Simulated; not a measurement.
**Alloy of GaAs and InP (12 of 32 As sites, 12 of 32 Ga sites exchanged), 64 atoms**

How does this alloy cell relax, and what gap do PBEsol, HSE06 and r²SCAN give?

All numbers are computed with an electronic-structure code (PAW, plane waves).

## Step 1: The system as built

64 atoms (20 Ga, 20 As, 12 P, 12 In); a = 11.486 Å, b = 11.486 Å, c = 11.486 Å, α = 90.00°, β = 90.00°, γ = 90.00°. All atoms were shaken off their sites by about 0.02 Å along each axis.

Steps to follow: (2) PBEsol cell relaxation at the single k point (¼, ¼, ¼), on 1 × NVIDIA H100 80GB HBM3 with 4 threads of AMD EPYC 7R13; (3) HSE06 single point at the Γ point alone, on 1 × NVIDIA H100 80GB HBM3 with 4 threads of AMD EPYC 7R13; (4) r²SCAN single point at the Γ point alone, on 1 × NVIDIA H100 80GB HBM3 with 4 threads of AMD EPYC 7R13.

## Step 2: PBEsol relaxation of the cell and the positions

File in.yaml:

```yaml
crystal:
  lattice:
    - [11.485688, 0.000000, 0.000000]
    - [0.000000, 11.485688, 0.000000]
    - [0.000000, 0.000000, 11.485688]
  atoms:
    - { symbol: Ga, position: [0.999442, 0.002278, 0.000387] }
    - { symbol: Ga, position: [0.002050, 0.999584, 0.498136] }
    - { symbol: Ga, position: [0.998415, 0.497078, 0.999405] }
    - { symbol: Ga, position: [0.997915, 0.501024, 0.497830] }
    - { symbol: Ga, position: [0.500784, 0.997030, 0.998829] }
    - { symbol: Ga, position: [0.501555, 0.001666, 0.498892] }
    - { symbol: Ga, position: [0.501398, 0.498053, 0.001044] }
    - { symbol: Ga, position: [0.500408, 0.500793, 0.499290] }
    - { symbol: Ga, position: [0.252752, 0.249326, 0.998435] }
    - { symbol: Ga, position: [0.749130, 0.250650, 0.001242] }
    - { symbol: Ga, position: [0.748455, 0.746087, 0.001753] }
    - { symbol: Ga, position: [0.247293, 0.000990, 0.249045] }
    - { symbol: Ga, position: [0.249909, 0.998204, 0.750670] }
    - { symbol: Ga, position: [0.249726, 0.497933, 0.249098] }
    - { symbol: Ga, position: [0.748671, 0.998336, 0.249481] }
    - { symbol: Ga, position: [0.750235, 0.502272, 0.250949] }
    - { symbol: Ga, position: [0.999992, 0.249783, 0.244714] }
    - { symbol: Ga, position: [0.999598, 0.750052, 0.250244] }
    - { symbol: Ga, position: [0.500385, 0.247375, 0.250530] }
    - { symbol: Ga, position: [0.503041, 0.250549, 0.746563] }
    - { symbol: As, position: [0.126660, 0.122757, 0.122883] }
    - { symbol: As, position: [0.121667, 0.622400, 0.125722] }
    - { symbol: As, position: [0.624304, 0.127546, 0.128747] }
    - { symbol: As, position: [0.625280, 0.125873, 0.627151] }
    - { symbol: As, position: [0.625129, 0.627992, 0.628715] }
    - { symbol: As, position: [0.374722, 0.376583, 0.124156] }
    - { symbol: As, position: [0.375835, 0.877769, 0.627297] }
    - { symbol: As, position: [0.872858, 0.376682, 0.124221] }
    - { symbol: As, position: [0.874063, 0.374581, 0.622968] }
    - { symbol: As, position: [0.875240, 0.877640, 0.622956] }
    - { symbol: As, position: [0.374183, 0.124962, 0.375372] }
    - { symbol: As, position: [0.374336, 0.124497, 0.875199] }
    - { symbol: As, position: [0.873160, 0.127876, 0.375145] }
    - { symbol: As, position: [0.874650, 0.624451, 0.872430] }
    - { symbol: As, position: [0.127298, 0.376696, 0.374042] }
    - { symbol: As, position: [0.123278, 0.378163, 0.874996] }
    - { symbol: As, position: [0.120031, 0.874938, 0.376635] }
    - { symbol: As, position: [0.126227, 0.873363, 0.876528] }
    - { symbol: As, position: [0.628563, 0.377715, 0.374449] }
    - { symbol: As, position: [0.623784, 0.376015, 0.873370] }
    - { symbol: P, position: [0.126365, 0.125896, 0.622094] }
    - { symbol: P, position: [0.127188, 0.627515, 0.624417] }
    - { symbol: P, position: [0.625431, 0.624279, 0.124441] }
    - { symbol: P, position: [0.375470, 0.372948, 0.625334] }
    - { symbol: P, position: [0.377311, 0.869975, 0.126388] }
    - { symbol: P, position: [0.875138, 0.874510, 0.124205] }
    - { symbol: P, position: [0.374208, 0.624313, 0.375388] }
    - { symbol: P, position: [0.377409, 0.624880, 0.875379] }
    - { symbol: P, position: [0.874041, 0.125914, 0.872652] }
    - { symbol: P, position: [0.875131, 0.625280, 0.376357] }
    - { symbol: P, position: [0.623940, 0.874869, 0.374870] }
    - { symbol: P, position: [0.623634, 0.875543, 0.875244] }
    - { symbol: In, position: [0.246677, 0.250302, 0.498326] }
    - { symbol: In, position: [0.253006, 0.751504, 0.998910] }
    - { symbol: In, position: [0.250152, 0.749610, 0.501099] }
    - { symbol: In, position: [0.747700, 0.251084, 0.498740] }
    - { symbol: In, position: [0.750788, 0.748098, 0.498900] }
    - { symbol: In, position: [0.250259, 0.502585, 0.747647] }
    - { symbol: In, position: [0.749178, 0.999475, 0.752039] }
    - { symbol: In, position: [0.749960, 0.499516, 0.753294] }
    - { symbol: In, position: [0.001585, 0.246917, 0.753353] }
    - { symbol: In, position: [0.000758, 0.748494, 0.748845] }
    - { symbol: In, position: [0.501728, 0.746361, 0.252350] }
    - { symbol: In, position: [0.501081, 0.749368, 0.749691] }
  symmetry: { detect: false }
kpoints:
  mp_grid: { grid: [1, 1, 1], shift: [0.25, 0.25, 0.25] }
hamiltonian:
  xc: pbesol
scf:
  occupations: { method: fermi_dirac, width: 0.01 }
relax:
  f_tol: 0.03
  max_steps: 80
  escape_saddle: false
  adjacent_minimum: "off"
  cell: { fix: [shape] }
output:
  forces: true
  eigenvalues: true
  populations: true
  write_density: true
  write_potential: true
  elf: true
  volumetric_format: npy
```

The run is started by

```sh
$ dft run in.yaml --threads 4 --pin off --max-ram 42750MiB --runs-dir r --events-out ev --progress --plain --backend cuda --devices 0, --max-vram 37GiB
```

The program printed:

```text
Pseudopotentials: kind: paw
Functional definition: PBEsol
  exchange = pbesol_x
  correlation = pbesol_c
Crystal: 64 atoms, lattice volume = 1515.204 Å³
Basis set: ecut = 420 eV, 29423 PW (Γ), exchange–correlation on 160×160×160 points (8 copies of the dense FFT grid, shifted against one another)
Bands: 466, of which v1, the nominal top of the filled ones, is band 388 counted from 1 (387 counted from 0)
Symmetry: 1 space group operations
k-points: 1
Non-local potential: Ga, projectors of the file, l = 0: 2, l = 1: 2, l = 2: 3, l = 3: 1
Non-local potential: As, projectors of the file, l = 0: 2, l = 1: 2, l = 2: 3, l = 3: 1
Non-local potential: P, projectors of the file, l = 0: 2, l = 1: 2, l = 2: 2
Non-local potential: In, projectors of the file, l = 0: 2, l = 1: 2, l = 2: 2, l = 3: 2
PAW form: soft (Blöchl's): semilocal exchange-correlation on the pseudo side does not see the compensation charge
PAW frozen core: Ga, regenerated for the run's functional, and the local potential with it (the file was generated under x = pbe(κ = 0.804, μ = 0.2195149727645171), c = pbe(β = 0.06672455060314922))
PAW frozen core: As, regenerated for the run's functional, and the local potential with it (the file was generated under x = pbe(κ = 0.804, μ = 0.2195149727645171), c = pbe(β = 0.06672455060314922))
PAW frozen core: P, regenerated for the run's functional, and the local potential with it (the file was generated under x = pbe(κ = 0.804, μ = 0.2195149727645171), c = pbe(β = 0.06672455060314922))
PAW frozen core: In, regenerated for the run's functional, and the local potential with it (the file was generated under x = pbe(κ = 0.804, μ = 0.2195149727645171), c = pbe(β = 0.06672455060314922))
PAW one-centre angular grid: Ga, 590 points (default); XC on 64 Gauss nodes
PAW one-centre angular grid: As, 590 points (default); XC on 64 Gauss nodes
PAW one-centre angular grid: P, 110 points (default); XC on 64 Gauss nodes
PAW one-centre angular grid: In, 590 points (default); XC on 64 Gauss nodes
Initial density: superposition of atomic densities (neutral atoms: chi_scale 0, normalization atom), corrected by the library's trained network
Initial wavefunctions: pseudopotential atomic-orbital guess
Functional: x = pbesol(κ = 0.804, μ = 0.12345679012345678), c = pbesol(β = 0.046)
SCF iter   1: F=—  HF=-246323.951888 eV  |F-HF|=—  |Δ(HF+E_count)|=         —  Δρ=4.76e-3  dr2=4.86e-1  ethr=1.77e-3  ⟨swp⟩=6.0  Hψ=1781  notcnv=0  defer=29
preconditioner: auto → Resta (q_TF=auto, 2.440 Å⁻¹)  ε∞=3.7  [insulator: Δε(μ)=1.269 eV  Ē_g=13.854 eV  σ=0.010 eV  W_gap=1.00  n_scr=364 (ndim 8)  ℏωp=22.9 eV  f_vac=0.061  D(μ)=0.00/eV (n_scr^D=0)  ε∞_Penn≈3.7]
SCF iter   2: F=—  HF=-246323.779234 eV  |F-HF|=—  |Δ(HF+E_count)|=   1.73e-1  Δρ=2.20e-3  dr2=1.02e-1  ethr=6.27e-5  ⟨swp⟩=2.0  Hψ=609  notcnv=0  defer=73
SCF iter   3: F=—  HF=-246323.761294 eV  |F-HF|=—  |Δ(HF+E_count)|=   1.79e-2  Δρ=5.71e-4  dr2=8.23e-3  ethr=1.32e-5  ⟨swp⟩=3.0  Hψ=530  notcnv=0  defer=73
SCF iter   4: F=—  HF=-246323.763923 eV  |F-HF|=—  |Δ(HF+E_count)|=   2.63e-3  Δρ=2.17e-4  dr2=1.45e-3  ethr=1.06e-6  ⟨swp⟩=2.0  Hψ=776  notcnv=0  defer=73
SCF iter   5: F=—  HF=-246323.761887 eV  |F-HF|=—  |Δ(HF+E_count)|=   2.04e-3  Δρ=1.06e-4  dr2=3.06e-4  ethr=1.87e-7  ⟨swp⟩=3.0  Hψ=766  notcnv=0  defer=73
SCF iter   6: F=—  HF=-246323.761922 eV  |F-HF|=—  |Δ(HF+E_count)|=   3.58e-5  Δρ=3.39e-5  dr2=1.97e-5  ethr=3.94e-8  ⟨swp⟩=3.0  Hψ=772  notcnv=0  defer=73
SCF iter   7: F=—  HF=-246323.764080 eV  |F-HF|=—  |Δ(HF+E_count)|=   2.16e-3  Δρ=1.30e-5  dr2=2.55e-6  ethr=2.54e-9  ⟨swp⟩=3.0  Hψ=798  notcnv=0  defer=73
SCF iter   8: F=—  HF=-246323.764082 eV  |F-HF|=—  |Δ(HF+E_count)|=   1.75e-6  Δρ=3.79e-6  dr2=1.95e-7  ethr=3.28e-10  ⟨swp⟩=2.0  Hψ=772  notcnv=0  defer=73
SCF iter   9: F=-246323.764082 eV  HF=-246323.764082 eV  |F-HF|=6.72e-9  |Δ(HF+E_count)|=   4.02e-7  Δρ=1.31e-6  dr2=2.37e-8  ethr=1.29e-11  ⟨swp⟩=18.0  Hψ=4583  notcnv=0
SCF 1 converged in 9 iterations: F = -246323.764082 eV  dr2 = 2.37e-8
relax step   1: F+E_penalty+E_count = -246323.76408235 eV  Δ(F+E_penalty+E_count) = +0.000e0 eV  max|allowed force component| = 2.041e0 eV/Å  Δτ_max = 0.0000 Å  P = +0.850 GPa  Ω = 1515.204 Å³  fix = [alpha, beta, gamma, b/a, c/a]  reactions: b/a -0.011, c/a -0.016 GPa; alpha +0.646, beta +0.885, gamma +0.735 GPa/rad  (9 SCF iters, dr2 threshold 1.00e-7 eV, accepted)
[... 14 lines left out ...]
relax step   2: F+E_penalty+E_count = -246327.18763769 eV  Δ(F+E_penalty+E_count) = -3.424e0 eV  max|allowed force component| = 3.315e-1 eV/Å  Δτ_max = 0.1949 Å  P = -0.792 GPa  Ω = 1529.299 Å³  energy of the carried Pulay correction = -2.870e-3 eV  fix = [alpha, beta, gamma, b/a, c/a]  reactions: b/a +0.014, c/a +0.034 GPa; alpha +0.539, beta +0.765, gamma +0.585 GPa/rad  (7 SCF iters, dr2 thresh [...]
[... 3 lines left out ...]
relax step   3: F+E_penalty+E_count = -246327.34184171 eV  Δ(F+E_penalty+E_count) = -1.542e-1 eV  max|allowed force component| = 1.141e-1 eV/Å  Δτ_max = 0.0793 Å  P = -0.015 GPa  Ω = 1510.504 Å³  energy of the carried Pulay correction = +9.630e-4 eV  fix = [alpha, beta, gamma, b/a, c/a]  reactions: b/a +0.011, c/a +0.038 GPa; alpha +0.564, beta +0.668, gamma +0.575 GPa/rad  (6 SCF iters, dr2 thres [...]
[... 4 lines left out ...]
relax step   4: F+E_penalty+E_count = -246327.35123517 eV  Δ(F+E_penalty+E_count) = -9.393e-3 eV  max|allowed force component| = 5.057e-2 eV/Å  Δτ_max = 0.0294 Å  P = +0.000 GPa  Ω = 1510.233 Å³  energy of the carried Pulay correction = +1.019e-3 eV  fix = [alpha, beta, gamma, b/a, c/a]  reactions: b/a +0.013, c/a +0.038 GPa; alpha +0.596, beta +0.687, gamma +0.591 GPa/rad  (6 SCF iters, dr2 thres [...]
[... 9 lines left out ...]
relax step   5: F+E_penalty+E_count = -246327.35424665 eV  Δ(F+E_penalty+E_count) = -3.011e-3 eV  max|allowed force component| = 4.624e-3 eV/Å  Δτ_max = 0.0113 Å  P = +0.003 GPa  Ω = 1510.150 Å³  energy of the carried Pulay correction = +1.036e-3 eV  fix = [alpha, beta, gamma, b/a, c/a]  reactions: b/a +0.011, c/a +0.038 GPa; alpha +0.583, beta +0.678, gamma +0.588 GPa/rad  (6 SCF iters, dr2 thres [...]
[... 9 lines left out ...]
relax step   6: F+E_penalty+E_count = -246327.35294428 eV  Δ(F+E_penalty+E_count) = +1.302e-3 eV  max|allowed force component| = 4.623e-3 eV/Å  Δτ_max = 0.0000 Å  P = +0.003 GPa  Ω = 1510.150 Å³  fix = [alpha, beta, gamma, b/a, c/a]  reactions: b/a +0.011, c/a +0.038 GPa; alpha +0.583, beta +0.678, gamma +0.588 GPa/rad  stress off target by 2.83e-3 GPa on what of the cell is left free  SCF on the [...]
SCF converged after 5 iterations
Free energy (F): -246327.352944 eV
Harris-Foulkes:  -246327.352944 eV  (|F-HF|=1.16e-10)
Internal energy: -246327.352944 eV  (E = F + TS)
E sigma→0 (E₀):  -246327.352944 eV
Fermi energy:    8.048503 eV
--- Per-component energies (eV) ---
  E_band       = -7061.080335
  E_kinetic    = 8148.736067
  E_local      = -101872.500214  (includes V_loc(G=0)·N_el)
  E_nonlocal   = -11.974372
  E_hartree    = 49350.018425
  E_xc         = -6233.616115
  E_vxc        = -4669.824332  (∫ρ·V_xc dr)
  E_paw        = -130524.260018  (= ΣΔE_a)
  E_vpaw       = -7355.552038  (= ΣTr[D̂ρ^β])
  E_aug_tail   = -0.001892  (compensation charges beyond the density's cutoff)
  E_ewald      = -65223.726939
  E_core_change = 39.972113  (= ΣΔE_core)
  E_smearing   = -0.000000  (= −TS)
  E_closure    = -0.000000  (closes the sum)
  Σ components = -246327.352944   (vs F -246327.352944, Δ=0.00e0)
--- Forces (eV/Å), atoms counted from 1 ---
  atom   1  Ga     0.00055569    -0.00040106    -0.00099529
  atom   2  Ga     0.00067114    -0.00032034    -0.00024267
  atom   3  Ga    -0.00028038     0.00356513    -0.00133821
  atom   4  Ga    -0.00105945     0.00060151     0.00065520
  atom   5  Ga     0.00047093    -0.00027057    -0.00075833
  atom   6  Ga     0.00116033    -0.00128191    -0.00042399
  atom   7  Ga    -0.00032297    -0.00080145     0.00017220
  atom   8  Ga    -0.00231023     0.00359346    -0.00164884
  atom   9  Ga     0.00121793    -0.00079146     0.00021453
  atom  10  Ga    -0.00039689    -0.00081318    -0.00147480
  atom  11  Ga    -0.00063606    -0.00094404     0.00238442
  atom  12  Ga     0.00195408     0.00038148    -0.00145329
  atom  13  Ga    -0.00100206    -0.00041931    -0.00148277
  atom  14  Ga     0.00338142     0.00002867     0.00038814
  atom  15  Ga     0.00091995    -0.00018304     0.00045617
  atom  16  Ga    -0.00215801    -0.00000162     0.00062710
  atom  17  Ga    -0.00166493    -0.00052455     0.00082461
  atom  18  Ga    -0.00033061     0.00015769    -0.00110180
  atom  19  Ga    -0.00056964     0.00137868    -0.00134809
  atom  20  Ga     0.00168411    -0.00033492     0.00068370
  atom  21  As    -0.00150315     0.00260277     0.00029885
  atom  22  As     0.00178769    -0.00133027    -0.00053427
  atom  23  As    -0.00085225    -0.00012726     0.00050663
  atom  24  As    -0.00069846    -0.00043189    -0.00078325
  atom  25  As     0.00051781     0.00016732    -0.00161486
  atom  26  As    -0.00088979     0.00074379     0.00142209
  atom  27  As     0.00114161    -0.00155639    -0.00095538
  atom  28  As    -0.00031896    -0.00295163     0.00212750
  atom  29  As    -0.00026429     0.00045762     0.00011530
  atom  30  As    -0.00096199     0.00059935     0.00201001
  atom  31  As     0.00091108     0.00038684    -0.00241047
  atom  32  As    -0.00165791    -0.00034362     0.00020621
  atom  33  As    -0.00169548     0.00257423     0.00040343
  atom  34  As     0.00197792    -0.00066289     0.00063708
  atom  35  As     0.00148135     0.00009435    -0.00212220
  atom  36  As     0.00022774     0.00065609     0.00083972
  atom  37  As     0.00102949     0.00009691     0.00009521
  atom  38  As     0.00022355     0.00048521     0.00200491
  atom  39  As     0.00158040    -0.00134852    -0.00126938
  atom  40  As    -0.00053738     0.00013989    -0.00088819
  atom  41  P     -0.00049443    -0.00031801     0.00072868
  atom  42  P     -0.00253074    -0.00212805     0.00169817
  atom  43  P      0.00179684    -0.00032058    -0.00041632
  atom  44  P     -0.00020732    -0.00238970    -0.00048771
  atom  45  P     -0.00132596    -0.00123930     0.00120404
  atom  46  P     -0.00061547    -0.00081642     0.00127490
  atom  47  P      0.00063766    -0.00154222    -0.00203332
  atom  48  P      0.00047727     0.00122748    -0.00026117
  atom  49  P     -0.00014928    -0.00347767     0.00085252
  atom  50  P      0.00096082     0.00054570    -0.00037688
  atom  51  P      0.00028422    -0.00024142    -0.00045023
  atom  52  P     -0.00116962     0.00136963    -0.00054297
  atom  53  In    -0.00044369     0.00084448     0.00065657
  atom  54  In    -0.00049070    -0.00018549    -0.00022925
  atom  55  In     0.00257751     0.00082636     0.00147386
  atom  56  In     0.00282646     0.00174632    -0.00126016
  atom  57  In    -0.00164900    -0.00025721    -0.00073645
  atom  58  In     0.00073223     0.00261367     0.00057769
  atom  59  In     0.00013623    -0.00016897     0.00133530
  atom  60  In     0.00116451     0.00020081     0.00048694
  atom  61  In    -0.00353566     0.00153958    -0.00002852
  atom  62  In     0.00158287    -0.00070200    -0.00135746
  atom  63  In    -0.00325020     0.00003876     0.00462260
  atom  64  In    -0.00010074    -0.00003795    -0.00095891
  max |Σ_I F_I| component: 2.84e-6 eV/Å
--- Stress (GPa, compression-positive) ---
       -0.046494      -0.588111      -0.678310
       -0.588111       0.014319      -0.582704
       -0.678310      -0.582704       0.040664
  P = ⅓ Tr σ = 0.0028 GPa (0.028 kbar)
--- Band table (eV) ---
  k-point 0: bands = [... 376 lower levels ..., "6.4648", "6.5148", "6.5337", "6.5716", "6.6281", "6.6602", "6.6954", "6.8822", "6.9604", "7.0269", "7.3746", "7.3943", "8.7014", "8.9931", "9.2231", "9.2877", "9.3413", "9.4575", "9.5337", "9.6005", "9.6617", "9.7124", "9.7488", "9.7977", ... 66 higher levels ...]
--- Relaxed structure (5 steps of the walk, 5 accepted, 1 SCFs on fresh bases) ---
  F+E_penalty+E_count = -246327.35294428 eV   max|allowed force component| = 4.623e-3 eV/Å   (the final SCF, on the basis selected at the relaxed cell)
  cell:  # Å, volume = 1510.1496 Å³
    - [11.47290300902515, 2.1334029678502085e-143, 4.531285711549115e-143]
    - [2.1334029678502085e-143, 11.47290300902515, 4.85817825406002e-143]
    - [4.531285711549115e-143, 4.85817825406002e-143, 11.47290300902515]
  atoms:
    - { symbol: Ga, position: [0.9923260533648315, -0.00015677420743640314, 0.007455226020823124] }
    - { symbol: Ga, position: [0.006551521699997747, 1.002453973976688, 0.49497424123345357] }
[... 62 atoms left out; the next input holds them all, rounded ...]
--- Löwdin populations: 64 sites ---
  site symbol       q [e]
     0     Ga     12.9450
     1     Ga     12.9551
[... 62 atoms left out ...]
  spilling = 0.001725 (of n_electrons = 776.000000)
```

It took 14 s on 1 × NVIDIA H100 80GB HBM3 with 4 threads of AMD EPYC 7R13, shared host; peak host memory 1.5 GiB.

The walk (solves on a freshly chosen basis count as rows, and their energies jump a little):

```csv
accepted step,energy change (eV),largest force component (eV/Å),SCF cycles,pressure (GPa)
1,0.000,2.041,9,0.85
2,-3.424,0.331,7,-0.79
3,-3.578,0.114,6,-0.01
4,-3.587,0.051,6,0.00
5,-3.590,0.005,6,0.00
6,-3.589,0.005,5,0.00
```

Largest shifts, less the median shift:

```csv
atom,shift (Å),dx,dy,dz
P52,0.240,0.020,-0.014,0.239
P49,0.227,0.001,-0.005,0.226
As34,0.220,-0.008,0.051,0.214
As25,0.219,-0.117,-0.091,-0.161
P45,0.189,0.004,0.189,0.007
P42,0.189,-0.088,-0.141,-0.089
As38,0.187,-0.020,0.185,0.011
As39,0.176,-0.114,0.056,-0.121
```

|  | before | after | change |
| --- | --- | --- | --- |
| a (Å) | 11.486 | 11.473 | -0.11 % |
| b (Å) | 11.486 | 11.473 | -0.11 % |
| c (Å) | 11.486 | 11.473 | -0.11 % |
| volume (Å³/atom) | 23.675 | 23.596 | -0.33 % |

Bond lengths by pair after relaxation (within a distance cut, which drops stretched bonds):

```csv
pair,count,mean (Å),spread (Å),least,most
As–Ga,54,2.461,0.013,2.437,2.513
As–In,26,2.601,0.009,2.583,2.615
Ga–P,26,2.383,0.016,2.358,2.430
In–P,22,2.533,0.012,2.516,2.563
```

Top filled level 7.394 eV, lowest empty level 8.701 eV: 1.31 eV apart at the single k point (¼, ¼, ¼).

Density in a lattice plane of the grid's cell (edges 11.47 and 11.47 Å, at 0.001 of the third edge), which holds Ga and In.

Ten even steps from ' ' (0.01 e/Å³) to '@' (50.51 e/Å³):
```
                                                
                                                
                                                
                                    ..          
          ..##                    ..::          
                                                
                                                
                                                
                                                
@@::                  ..@@..                    
                                                
                                                
                                                
                                                
            ##..                    ##..        
            ..                                  
                                                
                                                
                                                
%%                    ..@@..                  ::
```
Columns run along the first of these edges and rows up along the second, over one cell in 24 and 20 even steps from the bottom left corner. Atoms in the plane (fractional): Ga at (0.99, 0.01), Ga at (0.01, 0.49), Ga at (0.50, 0.00), Ga at (0.50, 0.49), Ga at (0.25, 0.24), Ga at (0.25, 0.75), Ga at (0.75, 0.25), In at (0.75, 0.76).

ELF in the same plane.

Ten even steps from '0' (0.00) to '9' (0.61):
```
247631002553235631013653
469984235885457764347875
148996457763124653335742
014763245520001332023420
001341214410001340013310
013653236631014644344631
137995469963247874348973
459973247986468852147996
235741013664245520013664
304410001341414410001341
134520002553135631002453
458752136896459973236886
236875468884237996458974
013654245641013654236741
001341214410001341214410
002553135631002553134420
246885458974236885447653
458763237996458863224774
135520002653135520002442
224310001341714410001440
```
Columns run along the first of these edges and rows up along the second, over one cell in 24 and 20 even steps from the bottom left corner. Atoms in the plane (fractional): Ga at (0.99, 0.01), Ga at (0.01, 0.49), Ga at (0.50, 0.00), Ga at (0.50, 0.49), Ga at (0.25, 0.24), Ga at (0.25, 0.75), Ga at (0.75, 0.25), In at (0.75, 0.76).

Both are smooth fields of the valence electrons: close to the nuclei they are not physical.

The highest ELF values outside the cores: 0.92 on the P–Ga line, 0.9 Å from P; 0.91 on the P–In line, 0.9 Å from P; 0.90 in the shell around P, 0.8 Å from P.

[end of part 1 of 3]
